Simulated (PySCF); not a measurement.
# BH6OPSi: core binding energies at several levels of theory, part 4 of 4

PySCF 2.14.0. Atoms count from 0. The steps go on from the part before.

### 10 X-ray photoelectron lines: SCAN, non-relativistic

Job settings and geometry (Å):

```
{"job": {"kind": "xps", "x2c": false}, "charge": 0, "multiplicity": 1}
B      2.007829    -0.187431    -0.676229
P      0.594611    -0.916951     0.261397
Si    -1.100741     0.547084     0.164168
O     -2.534812    -0.148152     0.640821
H      3.139023    -0.340570    -0.287511
H      1.780614     0.330663    -1.742550
H      0.972455    -1.024536     1.624476
H     -1.102727     0.978279    -1.266497
H     -0.916849     1.707419     1.074104
H     -2.786203    -0.959678     0.189020
```

Method: delta-SCF UKS SCAN, pcX-2 on the ionised atom, pcseg-1 elsewhere, non-relativistic.

Log:

```text
ground state, core basis on atom 0 (B), 125 functions
  cycle   1  E = -734.38443061  |g| = 6.79e-01
  cycle   2  E = -734.12664757  |g| = 1.31e+00
  cycle   3  E = -734.47642727  |g| = 1.20e-01
  cycle   4  E = -734.47998899  |g| = 5.35e-02
  cycle   5  E = -734.48096237  |g| = 1.81e-02
  cycle   6  E = -734.48107188  |g| = 6.89e-03
  cycle   7  E = -734.48109238  |g| = 1.15e-03
  cycle   8  E = -734.48109239  |g| = 3.83e-04
  E(ground) = -734.53994271 Eh
hole in B 1s of atom 0
  cycle   1  E = -726.85999997  |g| = 1.15e+00
  cycle   2  E = -724.21445064  |g| = 2.15e+00
  cycle   3  E = -726.99410062  |g| = 8.04e-01
  cycle   4  E = -727.25261503  |g| = 2.63e-01
  cycle   5  E = -727.22343527  |g| = 3.22e-01
  cycle   6  E = -727.29670582  |g| = 5.42e-02
  cycle   7  E = -727.29988247  |g| = 3.10e-02
  cycle   8  E = -727.30124416  |g| = 2.44e-02
  cycle   9  E = -727.30240506  |g| = 1.86e-02
  cycle  10  E = -727.30296789  |g| = 8.94e-03
  cycle  11  E = -727.30308882  |g| = 2.33e-03
  cycle  12  E = -727.30309585  |g| = 9.98e-04
  cycle  13  E = -727.30309855  |g| = 3.70e-04
  E(ion) = -727.36251064 Eh   <S^2> = 1.1571   hole on atom = 1.000   binding energy = 195.308 eV
ground state, core basis on atom 1 (P), 136 functions
  cycle   1  E = -734.51921848  |g| = 5.17e-02
  cycle   2  E = -734.51889740  |g| = 5.50e-02
  cycle   3  E = -734.51955123  |g| = 1.16e-02
  cycle   4  E = -734.51958821  |g| = 5.30e-03
  cycle   5  E = -734.51959674  |g| = 1.07e-03
  cycle   6  E = -734.51959811  |g| = 1.50e-04
  E(ground) = -734.54748456 Eh
hole in P 1s of atom 1
  cycle   1  E = -654.58785710  |g| = 4.68e+00
  cycle   2  E = -654.70669222  |g| = 2.18e+00
  cycle   3  E = -654.96547539  |g| = 1.10e+00
  cycle   4  E = -655.65140071  |g| = 3.98e-01
  cycle   5  E = -655.72625815  |g| = 1.82e-01
  cycle   6  E = -655.73918151  |g| = 6.74e-02
  cycle   7  E = -655.74064097  |g| = 2.99e-02
  cycle   8  E = -655.74111910  |g| = 4.76e-03
  cycle   9  E = -655.74113013  |g| = 2.03e-03
  cycle  10  E = -655.74113319  |g| = 2.28e-04
  E(ion) = -655.76852224 Eh   <S^2> = 0.7519   hole on atom = 1.000   binding energy = 2143.685 eV
hole in P 2p of atom 1
  cycle   1  E = -729.09508780  |g| = 1.38e+00
  cycle   2  E = -728.89747968  |g| = 1.25e+00
  cycle   3  E = -729.41944435  |g| = 3.55e-01
  cycle   4  E = -729.47843099  |g| = 1.87e-01
  cycle   5  E = -729.48962704  |g| = 7.20e-02
  cycle   6  E = -729.49204782  |g| = 2.00e-02
  cycle   7  E = -729.49224083  |g| = 9.56e-03
  cycle   8  E = -729.49229792  |g| = 1.38e-03
  cycle   9  E = -729.49229883  |g| = 8.48e-04
  cycle  10  E = -729.49229990  |g| = 2.11e-04
  E(ion) = -729.53136333 Eh   <S^2> = 0.7540   hole on atom = 1.002   binding energy = 136.496 eV
  2p3/2 = 136.154 eV   2p1/2 = 137.030 eV
ground state, core basis on atom 2 (Si), 136 functions
  cycle   1  E = -734.53287811  |g| = 4.69e-02
  cycle   2  E = -734.53205133  |g| = 6.03e-02
  cycle   3  E = -734.53333615  |g| = 1.43e-02
  cycle   4  E = -734.53341324  |g| = 3.99e-03
  cycle   5  E = -734.53342176  |g| = 8.92e-04
  cycle   6  E = -734.53342159  |g| = 2.28e-04
  E(ground) = -734.54981460 Eh
hole in Si 1s of atom 2
  cycle   1  E = -665.73764314  |g| = 4.32e+00
  cycle   2  E = -665.24485639  |g| = 2.34e+00
  cycle   3  E = -665.88285228  |g| = 1.06e+00
  cycle   4  E = -666.68890518  |g| = 3.61e-01
  cycle   5  E = -666.77208695  |g| = 1.78e-01
  cycle   6  E = -666.78634028  |g| = 9.87e-02
  cycle   7  E = -666.79044462  |g| = 2.39e-02
  cycle   8  E = -666.79069576  |g| = 7.67e-03
  cycle   9  E = -666.79074062  |g| = 2.24e-03
  cycle  10  E = -666.79074409  |g| = 5.50e-04
  cycle  11  E = -666.79074380  |g| = 2.48e-04
  E(ion) = -666.81453627 Eh   <S^2> = 0.7525   hole on atom = 1.000   binding energy = 1843.171 eV
hole in Si 2p of atom 2
  cycle   1  E = -730.23138541  |g| = 1.23e+00
  cycle   2  E = -729.72499652  |g| = 1.33e+00
  cycle   3  E = -730.43052863  |g| = 3.96e-01
  cycle   4  E = -730.54912858  |g| = 1.06e-01
  cycle   5  E = -730.55674725  |g| = 3.15e-02
  cycle   6  E = -730.55733957  |g| = 1.24e-02
  cycle   7  E = -730.55740714  |g| = 7.64e-03
  cycle   8  E = -730.55743007  |g| = 1.27e-03
  cycle   9  E = -730.55742981  |g| = 3.88e-04
  E(ion) = -730.58524589 Eh   <S^2> = 0.7520   hole on atom = 1.003   binding energy = 107.881 eV
  2p3/2 = 107.650 eV   2p1/2 = 108.268 eV
ground state, core basis on atom 3 (O), 125 functions
  cycle   1  E = -734.52025758  |g| = 6.14e-02
  cycle   2  E = -734.51971577  |g| = 6.59e-02
  cycle   3  E = -734.52040598  |g| = 2.85e-02
  cycle   4  E = -734.52054389  |g| = 4.21e-03
  cycle   5  E = -734.52054816  |g| = 7.44e-04
  cycle   6  E = -734.52054719  |g| = 1.16e-04
  E(ground) = -734.57488485 Eh
hole in O 1s of atom 3
  cycle   1  E = -713.91865499  |g| = 2.21e+00
  cycle   2  E = -712.05776291  |g| = 2.53e+00
  cycle   3  E = -714.45659266  |g| = 6.72e-01
  cycle   4  E = -714.65831380  |g| = 3.13e-01
  cycle   5  E = -714.72621645  |g| = 1.08e-01
  cycle   6  E = -714.73460737  |g| = 2.40e-02
  cycle   7  E = -714.73504274  |g| = 8.77e-03
  cycle   8  E = -714.73509710  |g| = 2.78e-03
  cycle   9  E = -714.73510172  |g| = 1.36e-03
  cycle  10  E = -714.73510285  |g| = 3.51e-04
  E(ion) = -714.79059459 Eh   <S^2> = 0.7618   hole on atom = 1.000   binding energy = 538.358 eV
```

Wall time 24 s (1 thread of Arm Neoverse V1, shared host); peak memory 0.52 GiB.

The holes in one table. −ε is the ground-state orbital energy:

```
       hole  stands for                    environment  ΔSCF (eV; 2p as the shell's mean)  −ε (eV)   ⟨S²⟩
  B1s on B0          B0         boron bonded to P, 2 H                  195.31 (doubtful)    180.5  1.157
  P1s on P1          P1  phosphorus bonded to B, Si, H                            2143.68   2087.1  0.752
  P2p on P1          P1  phosphorus bonded to B, Si, H                             136.45    125.7  0.754
Si1s on Si2         Si2    silicon bonded to O, P, 2 H                            1843.17   1790.2  0.752
Si2p on Si2         Si2    silicon bonded to O, P, 2 H                             107.86     97.2  0.752
  O1s on O3          O3         oxygen bonded to Si, H                             538.36    516.7  0.762
```

Doubtful: the ion did not converge, its hole moved, or its ⟨S²⟩ is well above 0.75.

With the spin-orbit splitting: P1 2p3/2 136.15, 2p1/2 137.03 eV; Si2 2p3/2 107.65, 2p1/2 108.27 eV. The table gives each 2p level as the mean over the whole 2p shell (two parts 2p3/2, one part 2p1/2), which differs a little from the single hole in the log.

### 11 Results

This closing draws on all 4 parts.

```
                                           quantity                  value
                                        point group                     C1
               rotational constants (main isotopes)  11.64, 2.21, 1.96 GHz
                   P1s binding energies, SCAN/pcX-2          P1 2149.53 eV
                   P2p binding energies, SCAN/pcX-2           P1 136.40 eV
                  Si1s binding energies, SCAN/pcX-2         Si2 1847.52 eV
                  Si2p binding energies, SCAN/pcX-2          Si2 107.81 eV
                   O1s binding energies, SCAN/pcX-2           O3 538.74 eV
                  P1s binding energies, B3LYP/pcX-2          P1 2147.74 eV
                  P2p binding energies, B3LYP/pcX-2           P1 136.18 eV
                 Si1s binding energies, B3LYP/pcX-2         Si2 1846.16 eV
                 Si2p binding energies, B3LYP/pcX-2          Si2 107.78 eV
                  O1s binding energies, B3LYP/pcX-2           O3 538.52 eV
                   P1s binding energies, PBE0/pcX-2          P1 2147.07 eV
                   P2p binding energies, PBE0/pcX-2           P1 135.98 eV
                  Si1s binding energies, PBE0/pcX-2         Si2 1845.34 eV
                  Si2p binding energies, PBE0/pcX-2          Si2 107.46 eV
                   O1s binding energies, PBE0/pcX-2           O3 538.00 eV
                    P1s binding energies, PBE/pcX-2          P1 2145.87 eV
                    P2p binding energies, PBE/pcX-2           P1 135.66 eV
                   Si1s binding energies, PBE/pcX-2         Si2 1844.14 eV
                   Si2p binding energies, PBE/pcX-2          Si2 107.10 eV
                    O1s binding energies, PBE/pcX-2           O3 537.72 eV
                     B1s binding energies, HF/pcX-2           B0 196.01 eV
                     P1s binding energies, HF/pcX-2          P1 2150.23 eV
                     P2p binding energies, HF/pcX-2           P1 135.65 eV
                    Si1s binding energies, HF/pcX-2         Si2 1848.48 eV
                    Si2p binding energies, HF/pcX-2          Si2 107.30 eV
                     O1s binding energies, HF/pcX-2           O3 538.09 eV
                   P1s binding energies, SCAN/pcX-1          P1 2149.57 eV
                   P2p binding energies, SCAN/pcX-1           P1 136.54 eV
                  Si1s binding energies, SCAN/pcX-1         Si2 1847.64 eV
                  Si2p binding energies, SCAN/pcX-1          Si2 108.06 eV
                   O1s binding energies, SCAN/pcX-1           O3 538.84 eV
               P1s binding energies, SCAN/def2-TZVP          P1 2153.57 eV
               P2p binding energies, SCAN/def2-TZVP           P1 136.73 eV
              Si1s binding energies, SCAN/def2-TZVP         Si2 1851.36 eV
              Si2p binding energies, SCAN/def2-TZVP          Si2 108.07 eV
               O1s binding energies, SCAN/def2-TZVP           O3 539.41 eV
 P1s binding energies, SCAN/pcX-2, non-relativistic          P1 2143.68 eV
 P2p binding energies, SCAN/pcX-2, non-relativistic           P1 136.45 eV
Si1s binding energies, SCAN/pcX-2, non-relativistic         Si2 1843.17 eV
Si2p binding energies, SCAN/pcX-2, non-relativistic          Si2 107.86 eV
 O1s binding energies, SCAN/pcX-2, non-relativistic           O3 538.36 eV
```

**Reading.** Single values in the summary come from the first run of each kind that ended normally (SCAN/pcX-2), which need not be the best level. Relaxing lowered the energy by 0.299 eV in 9 steps; the close pair that moved most is Si2–O3, from 1.579 to 1.663 Å.
